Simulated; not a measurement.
# Ac2Si (antifluorite): a single-point run

Wanted: a converged single-point run for Ac2Si (antifluorite), and a check of what comes out. The structure is shown as the input types it.

Program: an electronic-structure code. Level of theory: DFT LDA, scalar-relativistic, plane waves, PAW. These are calculated values, not measurements.

1 further run of the same task is left out (it didn't finish).

**1. The system as given**

Symmetry: Fm-3m, No. 225, cubic system. Conventional cell: a = 7.366 Å, b = 7.366 Å, c = 7.366 Å, α = 90.00°, β = 90.00°, γ = 90.00°. Ac (site symmetry -43m) has 4 Si at 3.19 Å as nearest neighbours. Si (site symmetry m-3m) has 8 Ac at 3.19 Å as nearest neighbours.

As a file:

```cif
data_structure
_symmetry_space_group_name_H-M 'P 1'
_symmetry_Int_Tables_number 1
_cell_length_a 5.2085
_cell_length_b 5.2085
_cell_length_c 5.2085
_cell_angle_alpha 60.000
_cell_angle_beta 60.000
_cell_angle_gamma 60.000
_cell_volume 99.92
loop_
_atom_site_label
_atom_site_type_symbol
_atom_site_fract_x
_atom_site_fract_y
_atom_site_fract_z
_atom_site_occupancy
Ac1 Ac 0.25000 0.25000 0.25000 1
Ac2 Ac 0.75000 0.75000 0.75000 1
Si1 Si 0.00000 0.00000 0.00000 1
```

**2. The run**

input.yaml

```yaml
crystal:
  lattice:
    - [0.0, 3.6829914202, 3.6829914202]
    - [3.6829914202, 0.0, 3.6829914202]
    - [3.6829914202, 3.6829914202, 0.0]
  atoms:
    - { symbol: Ac, position: [0.25, 0.25, 0.25] }
    - { symbol: Ac, position: [0.75, 0.75, 0.75] }
    - { symbol: Si, position: [0.0, 0.0, 0.0] }
basis:
  ecutwfc: 600
  ecutrho_ratio: 1
kpoints:
  mp_grid: { grid: [8, 8, 8] }
hamiltonian:
  xc: lda
scf:
  occupations: { method: gaussian, width: 0.05 }
  max_iter: 100
output:
  forces: true
  stress: true
```

Launch:

```sh
dft run input.yaml --threads 4 --pin off --max-ram 4096MiB --backend cpu --events-out ev --progress --plain --runs-dir out
```

**Question.** How will this run end, and is anything wrong with its input?

The program finished normally, with warnings (cutoff below recommended). Its log warns: «basis.ecutrho_ratio = 1 (ecutrho = 600 eV) is below the records' recommended 2950 eV»

The suspect setting: basis.ecutrho_ratio is 1. The density cutoff must be at least four times the energy cutoff of the waves.

Run again and compare: set basis.ecutrho_ratio to 5.

Of two timed runs behind this (inputs of 3 atoms), the shorter needed 3.8 s of wall time and the longer 4.8 s, on 4 threads of Arm Neoverse N1. Of these: LDA single point, 3.8 s. The hosts were shared with other jobs. The program was a development build.
